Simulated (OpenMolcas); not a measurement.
# Cl, step by step

Aim: a series of 9 runs (ROHF/def2-SVP, CASSCF(7,4)/def2-SVP, CASPT2(7,4)/def2-SVP, CASPT2[IPEA 0](7,4)/def2-SVP, SC-NEVPT2(7,4)/def2-SVP, PC-NEVPT2(7,4)/def2-SVP, MC-PDFT[tPBE](7,4)/def2-SVP, MC-PDFT[ftPBE](7,4)/def2-SVP, and more) of Cl. 

The results are computed with OpenMolcas 26.06.

86 further runs of the same task are left out: 86 set aside as unsound or not needed.

**1. A single-point energy at ROHF/def2-SVP (run 1)**

The input, step1.inp:

```
>>> EXPORT MOLCAS_PRINT=2

&GATEWAY
 BasLib
 $CurrDir
 Coord
 1
 angstrom
 Cl       0.000000       0.000000       0.000000
 Basis
 def2-SVP
 Group
 NoSym

&SEWARD

&SCF
 UHF
 Spin
 2
 PrOrbitals
 1

&RASSCF
 FileOrb
 $Project.UnaOrb
 Spin
 2
 Nactel
 1 0 0
 Inactive
 8
 Ras2
 1
 OutOrbitals
 Canonical
 OrbListing
 Nothing
```

The basis set def2-SVP is read from a file made from the Basis Set Exchange's data (not shown).

The run is started by

```console
$ export MOLCAS_MEM=1860
$ pymolcas step1.inp > step1.log
```

Log:

```text
--- Start Module: gateway ---
[...]
--- Stop Module: gateway /rc=_RC_ALL_IS_WELL_ ---
[...]
      Basis functions           18
[...]
--- Start Module: scf ---
[...]
       Convergence after   7 Iterations
[...]
::    Total SCF energy                               -459.3193033189
[...]
      Total spin, S                                     0.5027009088
[...]
--- Stop Module: scf /rc=_RC_ALL_IS_WELL_ ---
--- Start Module: rasscf ---
[...]
      Number of active orbitals                  1
[...]
      Spin quantum number                      0.5
[...]
      Active orbitals                            1
[...]
      Number of CSFs                             1
[...]
      Number of root(s) required                 1
[...]
      Convergence after  6 iterations
[...]
      printout of CI-coefficients larger than  0.05 for root  1
      energy=    -459.315408
      conf/sym  1     Coeff  Weight
             1  u   1.00000 1.00000
      Natural orbitals and occupation numbers for root  1
      sym 1:   1.000000
      ************************************************************************************************************************
      *                                                    Final results                                                     *
[...]
::    RASSCF root number  1 Total energy:   -459.31540775
[...]
      Total electronic charge=   17.000000
      Total            charge=   -0.000000
[...]
      Dipole Moment (debye):
      Origin of the operator (angstrom)=    0.0000    0.0000    0.0000
                   X=  6.8891E-16               Y= -4.4111E-16               Z=  6.7724E-16           Total=  1.0620E-15
      Quadrupole Moment (debye*angstrom):
[...]
--- Stop Module: rasscf /rc=_RC_ALL_IS_WELL_ ---
[...]
```

Wall time 1.3 s (1 thread of Intel Xeon 6975P-C (Granite Rapids), shared host); peak memory 0.37 GiB.

**2. The Cl atom: a single-point energy at CASSCF(7,4)/def2-SVP (run 2)**

The input, step2.inp:

```
>>> EXPORT MOLCAS_PRINT=2
&GATEWAY
BasLib=$CurrDir
Coord
1
angstrom
Cl       0.000000       0.000000       0.000000
Basis=def2-SVP
Group=NoSym
&SEWARD
&RASSCF
FileOrb=$CurrDir/step1.RasOrb
Spin=2
Nactel=7 0 0
Inactive=5
Ras2=4
OrbListing=Nothing
```

The basis set def2-SVP is read from a file made from the Basis Set Exchange's data (not shown).

Run the same way, it converges to -459.31541 Eh (log not shown).

Runs 3 to 8 aren't shown in full; the table further down has their settings and results.

**3. The Cl atom: a single-point energy at MRCI(7,4)/def2-SVP (run 9)**

The input, step9.inp:

```
* Cl MRCI
>>> EXPORT MOLCAS_PRINT=2
&GATEWAY
BasLib = $CurrDir
Coord
1
angstrom
Cl       0.000000       0.000000       0.000000
Basis = def2-SVP
Group = NoSym
&SEWARD
&RASSCF
FileOrb = $CurrDir/step2.RasOrb
Spin = 2
Nactel = 7 0 0
Inactive = 5
Ras2 = 4
OrbListing = Nothing
&MOTRA
LumOrb
Frozen = 5
&GUGA
Electrons = 7
Spin = 2
Inactive = 0
Active = 4
CIAll = 1
&MRCI
SDCI
```

The basis set def2-SVP is read from a file made from the Basis Set Exchange's data (not shown).

Run the same way, it converges to -459.44160 Eh (log not shown).

**4. All runs side by side**

```csv
run,level,active rule,inactive,energy (Eh),dipole moment (D) of the reference,wall time
1,ROHF/def2-SVP,–,–,-459.315408,0.00,1.3 s
2,"CASSCF(7,4)/def2-SVP",full valence,5,-459.315408,0.00,1.1 s
3,"CASPT2(7,4)/def2-SVP",full valence,5,-459.429496,0.00,1.1 s
4,"CASPT2[IPEA 0](7,4)/def2-SVP",full valence,5,-459.432738,0.00,1.1 s
5,"SC-NEVPT2(7,4)/def2-SVP",full valence,5,-459.416122,0.00,1.1 s
6,"PC-NEVPT2(7,4)/def2-SVP",full valence,5,-459.416634,0.00,1.1 s
7,"MC-PDFT[tPBE](7,4)/def2-SVP",full valence,5,-459.788308,0.00,1.1 s
8,"MC-PDFT[ftPBE](7,4)/def2-SVP",full valence,5,-459.877907,0.00,1.1 s
9,"MRCI(7,4)/def2-SVP",full valence,5,-459.441601,0.00,1.1 s
```

**5. What came out**

| quantity | value |
| --- | --- |
| Cl atom, run 9: total energy | -459.44160 Eh |
| Cl atom, run 9: dipole moment (CASSCF density) | 0.00 D |

What this shows: Below the ROHF energy at the same shape and in the same basis (def2-SVP): CASSCF(7,4) +0.0 mEh; CASPT2(7,4) -114.1 mEh; CASPT2[IPEA 0](7,4) -117.3 mEh; SC-NEVPT2(7,4) -100.7 mEh; PC-NEVPT2(7,4) -101.2 mEh; MRCI(7,4) -126.2 mEh. Active-space methods hold only the correlation inside their space unless a perturbation or CI step follows. All runs together took 10 s, the longest 1.3 s.
